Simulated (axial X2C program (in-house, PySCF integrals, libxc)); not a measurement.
# RbBe: from the state search to constants

What are the state, bond length, wavenumber and bond energy of RbBe, and what does spin–orbit coupling change?

Program: an in-house X2C program for linear molecules on PySCF integrals. Level of theory: all-electron X2C, Rb dyall-cv3z, Be dyall-cv3z. These are calculated values, not measurements.

### 1 The job

The input, task.json:

```json
{
 "zs": [
  37,
  4
 ],
 "q": 0,
 "bas": [
  "dyall-cv3z",
  "dyall-cv3z"
 ],
 "levels": [
  "PBE0",
  "HF",
  "r2SCAN0"
 ],
 "cc": true,
 "r0": 3.12,
 "thr": -2.0,
 "nmax": 90,
 "npts": 10,
 "nst": 2,
 "ntry": 6
}
```

Keys: zs atomic numbers; q charge; bas basis sets; levels methods (HF also brings MP2); cc coupled cluster on or off; r0 starting distance in Å; thr threshold in hartree for freezing inner shells (an s shell follows its p shell); nmax most natural virtual spinors; npts points asked for on the curve; nst determinants followed; ntry starts of the search.

On the command line:

```bash
> python so2c.py task.json out
```

Spin-free means the one-electron spin-free X2C Hamiltonian; two-component (2c) means X2C with spin–orbit coupling and atomic mean-field two-electron Coulomb and Gaunt terms. Basis: Rb dyall-cv3z contracted to [12s13p8d4f1g], Be dyall-cv3z contracted to [8s8p3d1f]; Gaussian nuclei, density fitting. Masses: Rb 84.912 u, Be 9.012 u.

Notation: σ, π±, δ± give the projection m of an orbital's angular momentum (0, ±1, ±2), α and β its spin, Λ and M_S the sums; ω is the projection of a spinor's total angular momentum and Ω the sum. Logs are in hartree.

The results follow Hamiltonian by Hamiltonian and level by level.

### 2 Which state to follow

PBE0 moves the distance from 3.120 Å to 3.547 Å and compares determinants there.

Spin-free determinants:

```tsv
ΔE (eV)	state	open shells
0.00	M_S = 1/2, Λ = 0	beyond closed shells: σα
0.77	M_S = 1/2, Λ = 1	beyond closed shells: π+α
2.15	M_S = 3/2, Λ = 1	beyond closed shells: 2 × σα, π+α
2.74	M_S = 3/2, Λ = 0	beyond closed shells: 3 × σα
2.77	M_S = 1/2, Λ = 2	beyond closed shells: δ+α
3.18	M_S = 1/2, Λ = 1	beyond closed shells: 2 × σα, π+β
```

Two-component determinants:

```tsv
ΔE (eV)	state	open shells
0.00	Ω = 1/2	excess of +ω over −ω: ω = 1/2
0.78	Ω = 3/2	excess of +ω over −ω: ω = 3/2
2.15	Ω = 5/2	excess of +ω over −ω: 2 × ω = 1/2, ω = 3/2
2.74	Ω = 3/2	excess of +ω over −ω: 3 × ω = 1/2
2.77	Ω = 5/2	excess of +ω over −ω: ω = 5/2
3.18	Ω = 1/2	excess of +ω over −ω: 2 × ω = -1/2, ω = 3/2
4.92	Ω = 7/2	excess of +ω over −ω: 2 × ω = 1/2, ω = 5/2
```

### 3 PBE0, spin-free

State followed: M_S = 1/2, Λ = 0 (beyond closed shells: σα). The scan is laid around 3.547 Å, a first estimate of the minimum, and this SCF restarts from the orbitals of the search.

Output at 3.547 Å:

```text
spin-free X2C-1e  PBE0
basis functions 182  fitting functions 923  grid points 5088
iter        total energy     max residual
   1      -2995.373803696     4.52e-05
   2      -2995.373803745     2.87e-05
   3      -2995.373803767     1.33e-05
   4      -2995.373803770     5.26e-06
converged
one-electron -4195.58470188  Coulomb 1282.19467617  exact exchange -25.59954445  xc functional -78.46436533  nuclear repulsion 22.08013172
```

Along the bond, energies from the lowest point:

```csv
R (Å),E (eV),μ (D),HOMO (eV),LUMO (eV),iterations
3.086,0.1124,-3.71,-2.85,-1.10,10
3.228,0.0456,-3.83,-2.87,-1.13,9
3.334,0.0175,-3.88,-2.88,-1.16,9
3.441,0.0035,-3.89,-2.90,-1.19,9
3.547,0.0000,-3.88,-2.91,-1.21,4
3.671,0.0054,-3.84,-2.92,-1.24,9
3.795,0.0177,-3.78,-2.93,-1.27,9
3.955,0.0397,-3.66,-2.94,-1.31,10
4.150,0.0708,-3.47,-2.95,-1.34,10
4.434,0.1163,-3.13,-2.96,-1.38,11
```

Dipoles are positive if Be is the positive end.

Outer orbitals at the reference distance:

```csv
symmetry,occupied,ε (eV),atomic character
σα,yes,-34.84,100% Rb s
σβ,yes,-34.79,100% Rb s
π-α,yes,-17.77,100% Rb p
π+α,yes,-17.77,100% Rb p
π+β,yes,-17.71,100% Rb p
π-β,yes,-17.71,100% Rb p
σα,yes,-17.70,100% Rb p
σβ,yes,-17.63,100% Rb p
σα,yes,-6.10,"78% Be s, 9% Rb p, 8% Rb s"
σβ,yes,-5.73,"75% Be s, 10% Rb p, 8% Rb s"
σα,yes,-2.91,"50% Rb s, 45% Be p, 3% Rb p"
σβ,no,-1.21,"62% Rb s, 27% Be p, 6% Rb p"
σα,no,-1.16,"39% Be p, 30% Rb s, 28% Rb p"
π-α,no,-1.01,"67% Be p, 27% Rb p, 6% Rb d"
π+α,no,-1.01,"67% Be p, 27% Rb p, 6% Rb d"
```

PBE0 fields in the half plane through the axis: z from -2.4 to 5.7 Å across, distance from the axis 0.15 to 2.25 Å upwards; Rb lies at z = 0 and Be at z = 3.547 Å; the ELF is damped to zero where the density is low.

log10 density (e/bohr³). Ten even steps from '0' (-3.86 ) to '9' (1.50 ):
```
0000111111111111111111110000
0011111122111111112222111100
0111122222222222222222222110
1112233333332222233333322211
1112334454433223333333332221
1122345565543333334444333221
1123456676654333344454443322
1123456898654333444685443322
```

ELF. Ten even steps from ' ' (0.01 ) to '@' (1.00 ):
```
  ..::--::::..............::::::......::::------::..    
::----::....            ..::--========++****####**==::  
------..      ....        ..==**########%%%%@@@@@@%%**--
==--::..  ..--======::    ..==##%%@@@@@@@@@@@@@@@@@@%%**
==--......==**##%%##**--    --%%@@@@@@@@@@@@@@@@@@@@@@%%
==::....--##%%%%##%%%%**..  --%%@@@@@@==::**@@@@@@@@@@@@
==::..::++%%##::::::####--  ::@@@@@@::      ##@@@@@@@@@@
==::..::**%%==**::**==%%==  ::@@@@@@  @@@@--::@@@@@@@@@@
```

Re = 3.537 Å, ωe = 152.0 cm⁻¹, ωexe = 2.32 cm⁻¹, Be = 0.1654 cm⁻¹, De = 0.283 eV, μ = -3.89 D.

### 4 HF, spin-free

Output at 3.547 Å:

```text
spin-free X2C-1e  HF
basis functions 182  fitting functions 923  grid points 5088
iter        total energy     max residual
   1      -2993.708071794     2.50e-01
   2      -2993.723193801     5.61e-03
   3      -2993.724240300     9.98e-03
   4      -2993.725232415     1.05e-02
   5      -2993.725817335     4.77e-03
   6      -2993.726121204     1.42e-03
   7      -2993.726225533     2.07e-03
   8      -2993.726257641     9.09e-04
   9      -2993.726274250     2.74e-04
  10      -2993.726279749     4.12e-04
  11      -2993.726281863     1.77e-04
  12      -2993.726282729     6.39e-05
  13      -2993.726283043     8.39e-05
  14      -2993.726283108     3.62e-05
  15      -2993.726283117     6.35e-06
  16      -2993.726283118     3.60e-06
  17      -2993.726283118     1.75e-06
converged
one-electron -4195.25248656  Coulomb 1281.89945212  exact exchange -102.45338040  xc functional 0.00000000  nuclear repulsion 22.08013172
```

No constants are quoted: the lowest point is the long end of the scan.

### 5 r2SCAN0, spin-free

The SCF at the reference distance of 3.547 Å:

```text
spin-free X2C-1e  r2SCAN0
basis functions 182  fitting functions 923  grid points 5088
iter        total energy     max residual
   1      -2995.659340466     5.11e-02
   2      -2995.660960531     1.73e-03
   3      -2995.661040764     2.01e-03
   4      -2995.661092144     1.66e-03
   5      -2995.661103632     3.03e-04
   6      -2995.661105443     1.16e-04
   7      -2995.661105527     2.94e-05
   8      -2995.661105539     1.02e-05
   9      -2995.661105542     9.66e-06
converged
one-electron -4195.65658284  Coulomb 1282.28579535  exact exchange -25.60582193  xc functional -78.76462784  nuclear repulsion 22.08013172
```

Re = 3.574 Å, ωe = 148.0 cm⁻¹, ωexe = 2.29 cm⁻¹, Be = 0.162 cm⁻¹, De = 0.295 eV, μ = -4.16 D.

### 6 MP2 and beyond, spin-free

Correlated methods: 11 electrons correlated (frozen shells, counted by type: Rb 3 s, 2 p, 1 d; Be 1 s), 241 virtual spinors in MP2, 89 natural virtuals in coupled cluster.

Output of the correlated part at 3.547 Å:

```text
correlated 11  virtual 241  natural virtual 89  E(MP2) -0.223966594  MP2 remainder -0.007314864
iter   CCSD correlation   residual
   1     -0.236448867   1.47e-01
   2     -0.248200894   8.28e-02
   3     -0.249934018   3.69e-02
   4     -0.250940948   1.72e-02
   5     -0.251448718   8.49e-03
   6     -0.251594122   4.38e-03
   7     -0.251634185   2.39e-03
   8     -0.251631182   1.12e-03
   9     -0.251638048   4.20e-04
  10     -0.251640269   1.59e-04
  11     -0.251641540   6.95e-05
  12     -0.251642438   2.95e-05
  13     -0.251643084   1.54e-05
  14     -0.251643594   8.49e-06
  15     -0.251643876   4.97e-06
  16     -0.251644012   2.91e-06
  17     -0.251644083   1.82e-06
  18     -0.251644116   1.11e-06
  19     -0.251644122   5.41e-07
(T) -0.007039771  T1 0.0628  D1 0.1498  max T2 0.134
```

T1 in the output is the amplitude norm over the root of the electron number; divide by √2 for the Lee–Taylor value.

MP2: Re = 3.710 Å, ωe = 96.6 cm⁻¹, Be = 0.1503 cm⁻¹, De = -0.048 eV.

CCSD: No constants are quoted: the lowest point is the long end of the scan.

CCSD(T): No constants are quoted: too few points lie around the minimum for a second fit to confirm the first.

### 7 A higher determinant, spin-free

State: M_S = 1/2, Λ = 1 (beyond closed shells: π+α).

Output at the reference distance:

```text
spin-free X2C-1e  PBE0
basis functions 182  fitting functions 923  grid points 5088
iter        total energy     max residual
   1      -2995.345380515     8.46e-05
   2      -2995.345380746     6.11e-05
   3      -2995.345380976     4.27e-05
   4      -2995.345381062     2.74e-05
   5      -2995.345381103     1.73e-05
   6      -2995.345381111     8.80e-06
converged
one-electron -4194.43125457  Coulomb 1281.06730452  exact exchange -25.60015451  xc functional -78.46140828  nuclear repulsion 22.08013172
```

```csv
R (Å),E above the lowest PBE0 point (eV)
3.086,0.592
3.228,0.625
3.334,0.665
3.441,0.716
3.547,0.773
3.671,0.846
3.795,0.921
3.955,1.018
4.150,1.131
```

No constants are quoted: the lowest point is the short end of the scan.

### 8 The spin-free curves together

Energy (eV) of the followed determinant, spin-free, from each level's lowest point:

```csv
R (Å),PBE0,HF,MP2,CCSD,CCSD(T),r2SCAN0
3.086,0.112,0.308,0.140,n/a,n/a,0.130
3.228,0.046,0.196,0.068,0.099,0.081,0.056
3.334,0.018,0.136,0.035,0.060,0.046,0.024
3.441,0.004,0.093,0.015,0.034,0.023,0.007
3.547,0.000,0.061,0.005,0.017,0.010,0.000
3.671,0.005,0.036,0.000,0.006,0.002,0.003
3.795,0.018,0.019,0.001,0.001,0.000,0.013
3.955,0.040,0.007,0.006,0.000,0.003,0.032
4.150,0.071,0.001,0.014,n/a,n/a,0.062
4.434,0.116,0.000,0.025,n/a,n/a,0.106
```

### 9 PBE0, 2c

State followed: Ω = 1/2 (excess of +ω over −ω: ω = 1/2). The scan is laid around 3.547 Å, a first estimate of the minimum, and this SCF restarts from the orbitals of the search.

The SCF at the reference distance of 3.547 Å:

```text
two-component X2C + atomic mean field  PBE0
basis functions 182  fitting functions 923  grid points 5088
iter        total energy     max residual
   1      -2994.291695960     4.29e-05
   2      -2994.291695962     3.83e-06
converged
one-electron -4192.74508540  Coulomb 1281.60437158  exact exchange -25.58863048  xc functional -78.43121569  nuclear repulsion 22.08013172  atomic mean-field constant -1.21126770
```

Along the bond, energies from the lowest point:

```csv
R (Å),E (eV),μ (D),HOMO (eV),LUMO (eV),iterations
3.086,0.1123,-3.70,-2.85,-1.11,10
3.228,0.0455,-3.82,-2.87,-1.13,9
3.334,0.0175,-3.87,-2.88,-1.16,9
3.441,0.0035,-3.89,-2.90,-1.19,9
3.547,0.0000,-3.88,-2.91,-1.22,2
3.671,0.0054,-3.84,-2.92,-1.25,9
3.795,0.0177,-3.77,-2.93,-1.27,9
3.955,0.0397,-3.65,-2.94,-1.31,10
4.150,0.0708,-3.46,-2.95,-1.34,10
4.434,0.1163,-3.13,-2.96,-1.39,11
```

Dipoles are positive if Be is the positive end.

Outer spinors at the reference distance:

```
   ω  occupied  ε (eV)              atomic character     λ mixture
 1/2       yes  -34.85                     100% Rb s        100% σ
-1/2       yes  -34.79                     100% Rb s        100% σ
-1/2       yes  -18.31                     100% Rb p  73% π, 27% σ
 1/2       yes  -18.28                     100% Rb p  67% π, 33% σ
 3/2       yes  -17.47                     100% Rb p        100% π
-3/2       yes  -17.41                     100% Rb p        100% π
 1/2       yes  -17.41                     100% Rb p  67% σ, 33% π
-1/2       yes  -17.38                     100% Rb p  73% σ, 27% π
 1/2       yes   -6.10    78% Be s, 9% Rb p, 8% Rb s        100% σ
-1/2       yes   -5.73   75% Be s, 10% Rb p, 8% Rb s        100% σ
 1/2       yes   -2.91   50% Rb s, 45% Be p, 3% Rb p        100% σ
-1/2        no   -1.22   62% Rb s, 27% Be p, 6% Rb p        100% σ
 1/2        no   -1.16  39% Be p, 30% Rb s, 28% Rb p        100% σ
-1/2        no   -1.01   66% Be p, 28% Rb p, 6% Rb d        100% π
 3/2        no   -1.01   67% Be p, 27% Rb p, 6% Rb d        100% π
```

PBE0 fields in the half plane through the axis: z from -2.4 to 5.7 Å across, distance from the axis 0.15 to 2.25 Å upwards; Rb lies at z = 0 and Be at z = 3.547 Å; the ELF is damped to zero where the density is low.

log10 density (e/bohr³). Ten even steps from ' ' (-3.86 ) to '@' (1.50 ):
```
        ........................................        
    ............::::................::::::::........    
  ........::::::::::::::::::::::::::::::::::::::::....  
......::::--------------::::::::::------------::::::....
......::----====++====----::::------------------::::::..
....::::--==++++**++++==------------========------::::..
....::--==++****##****++==--------======++======----::::
....::--==++**%%@@%%**++==------======**%%++====----::::
```

ELF. Ten even steps from '0' (0.01 ) to '9' (1.00 ):
```
0123221111111222111223332100
2332110000001234444566776420
3331000110000146777788999863
4321013444200147899999999986
4311146787630038999999999998
4211378878861038999426999999
4212587222773029992000799999
4212684626484029990993299999
```

Re = 3.537 Å, ωe = 152.0 cm⁻¹, ωexe = 2.32 cm⁻¹, Be = 0.1654 cm⁻¹, De = 0.283 eV, μ = -3.89 D.

### 10 HF, 2c

Output at 3.547 Å:

```text
two-component X2C + atomic mean field  HF
basis functions 182  fitting functions 923  grid points 5088
iter        total energy     max residual
   1      -2992.626371719     2.58e-01
   2      -2992.641490504     5.61e-03
   3      -2992.642537938     1.03e-02
   4      -2992.643529567     1.09e-02
   5      -2992.644114668     4.98e-03
   6      -2992.644418468     1.41e-03
   7      -2992.644522773     2.15e-03
   8      -2992.644554861     9.47e-04
   9      -2992.644571466     2.78e-04
  10      -2992.644576969     4.27e-04
  11      -2992.644579081     1.84e-04
  12      -2992.644579946     6.37e-05
  13      -2992.644580260     8.69e-05
  14      -2992.644580326     3.77e-05
  15      -2992.644580335     6.39e-06
  16      -2992.644580336     4.54e-06
  17      -2992.644580337     3.21e-06
  18      -2992.644580337     2.59e-06
converged
one-electron -4192.41319544  Coulomb 1281.30951716  exact exchange -102.40976608  xc functional 0.00000000  nuclear repulsion 22.08013172  atomic mean-field constant -1.21126770
```

No constants are quoted: the lowest point is the long end of the scan.

### 11 r2SCAN0, 2c

The SCF at the reference distance of 3.547 Å:

```text
two-component X2C + atomic mean field  r2SCAN0
basis functions 182  fitting functions 923  grid points 5088
iter        total energy     max residual
   1      -2994.576439885     5.19e-02
   2      -2994.578066566     1.73e-03
   3      -2994.578146891     2.14e-03
   4      -2994.578198272     1.66e-03
   5      -2994.578209810     3.03e-04
   6      -2994.578211627     1.22e-04
   7      -2994.578211710     2.76e-05
   8      -2994.578211722     1.09e-05
   9      -2994.578211726     9.61e-06
converged
one-electron -4192.81705305  Coulomb 1281.69559277  exact exchange -25.59491128  xc functional -78.73070418  nuclear repulsion 22.08013172  atomic mean-field constant -1.21126770
```

Re = 3.574 Å, ωe = 148.0 cm⁻¹, ωexe = 2.29 cm⁻¹, Be = 0.162 cm⁻¹, De = 0.295 eV, μ = -4.16 D.

### 12 Correlated methods, 2c

Correlated methods: 11 electrons correlated (frozen shells, counted by type: Rb 3 s, 2 p, 1 d; Be 1 s), 241 virtual spinors in MP2, 90 natural virtuals in coupled cluster.

Output of the correlated part at 3.547 Å:

```text
correlated 11  virtual 241  natural virtual 90  E(MP2) -0.223965468  MP2 remainder -0.007113249
iter   CCSD correlation   residual
   1     -0.236634832   1.47e-01
   2     -0.248384469   8.28e-02
   3     -0.250117876   3.70e-02
   4     -0.251124036   1.72e-02
   5     -0.251633361   8.51e-03
   6     -0.251778908   4.38e-03
   7     -0.251819033   2.39e-03
   8     -0.251816023   1.12e-03
   9     -0.251822877   4.22e-04
  10     -0.251825118   1.59e-04
  11     -0.251826389   6.96e-05
  12     -0.251827285   2.96e-05
  13     -0.251827932   1.54e-05
  14     -0.251828444   8.53e-06
  15     -0.251828726   4.99e-06
  16     -0.251828862   2.92e-06
  17     -0.251828932   1.82e-06
  18     -0.251828965   1.11e-06
  19     -0.251828972   5.42e-07
(T) -0.007067633  T1 0.0628  D1 0.1497  max T2 0.134
```

MP2: Re = 3.710 Å, ωe = 96.6 cm⁻¹, Be = 0.1503 cm⁻¹, De = -0.048 eV.

CCSD: No constants are quoted: the lowest point is the long end of the scan.

CCSD(T): No constants are quoted: too few points lie around the minimum for a second fit to confirm the first.

### 13 A higher determinant, 2c

State: Ω = 3/2 (excess of +ω over −ω: ω = 3/2).

Output at the reference distance:

```text
two-component X2C + atomic mean field  PBE0
basis functions 182  fitting functions 923  grid points 5088
iter        total energy     max residual
   1      -2994.263138825     1.79e-05
   2      -2994.263138832     1.65e-05
converged
one-electron -4191.59097125  Coulomb 1280.47675770  exact exchange -25.58931810  xc functional -78.42847121  nuclear repulsion 22.08013172  atomic mean-field constant -1.21126770
```

```csv
R (Å),E above the lowest PBE0 point (eV)
3.086,0.595
3.228,0.628
3.334,0.669
3.441,0.720
3.547,0.777
3.671,0.850
3.795,0.925
3.955,1.023
4.150,1.136
```

No constants are quoted: the lowest point is the short end of the scan.

### 14 The 2c curves together

Energy (eV) of the followed determinant, 2c, from each level's lowest point:

```csv
R (Å),PBE0,HF,MP2,CCSD,CCSD(T),r2SCAN0
3.086,0.112,0.308,0.140,n/a,n/a,0.130
3.228,0.045,0.196,0.068,0.099,0.081,0.056
3.334,0.018,0.136,0.035,0.060,0.046,0.024
3.441,0.004,0.093,0.015,0.034,0.023,0.007
3.547,0.000,0.061,0.005,0.017,0.010,0.000
3.671,0.005,0.036,0.000,0.006,0.002,0.003
3.795,0.018,0.019,0.001,0.001,0.000,0.013
3.955,0.040,0.007,0.006,0.000,0.003,0.032
4.150,0.071,0.001,0.014,n/a,n/a,0.062
4.434,0.116,0.000,0.025,n/a,n/a,0.106
```

The whole job took 2.4 min on 1 thread of Arm Neoverse V1, shared host; peak memory 0.73 GiB.

### 15 What came out

Lowest determinant that the search found at its distance, spin-free: M_S = 1/2, Λ = 0 (beyond closed shells: σα).

Lowest determinant that the search found at its distance, 2c: Ω = 1/2 (excess of +ω over −ω: ω = 1/2).

| Hamiltonian | level | Re (Å) | ωe (cm⁻¹) | De (eV) | μ (D) |
| --- | --- | --- | --- | --- | --- |
| spin-free | PBE0 | 3.537 | 152.0 | 0.283 | -3.89 |
| spin-free | MP2 | 3.710 | 96.6 | -0.048 | n/a |
| spin-free | r2SCAN0 | 3.574 | 148.0 | 0.295 | -4.16 |
| 2c | PBE0 | 3.537 | 152.0 | 0.283 | -3.89 |
| 2c | MP2 | 3.710 | 96.6 | -0.048 | n/a |
| 2c | r2SCAN0 | 3.574 | 148.0 | 0.295 | -4.16 |

Dipoles are positive if Be is the positive end. No constants: spin-free HF (the lowest point is the long end of the scan); spin-free CCSD (the lowest point is the long end of the scan); spin-free CCSD(T) (too few points lie around the minimum for a second fit to confirm the first); 2c HF (the lowest point is the long end of the scan); 2c CCSD (the lowest point is the long end of the scan); 2c CCSD(T) (too few points lie around the minimum for a second fit to confirm the first).

Time per point (s) on 1 thread of Arm Neoverse V1, shared host (2c runs); the times are rough: PBE0 0.52, MP2 0.7, r2SCAN0 0.84.

**Reading.** At MP2, going from spin-free to two-component changes Re by 0 mÅ, ωe by 0.0 %, which is small (part of it comes from the scalar share of the two-electron terms). It costs about 1.6 times the time. De moves by 0.00 eV; both De rest on single-determinant atoms, which can miss part of an open shell's spin–orbit lowering. De is negative at MP2: there the minimum lies above the ground-state fragments.

De refers to Rb + Be, each in the lowest determinant found, which need not be this curve's own limit. The state is a single determinant with fixed occupations, the lowest that a limited PBE0 search found. De is counted from the lowest determinant-based energies of the atoms at the same level, without counterpoise correction. Density functionals use the spin component along the axis (collinear). The meta-GGAs lack a current-density term, which matters for open shells with orbital currents, atoms included. The spin-free determinant is spin-contaminated at some levels, which hurts MP2 most.
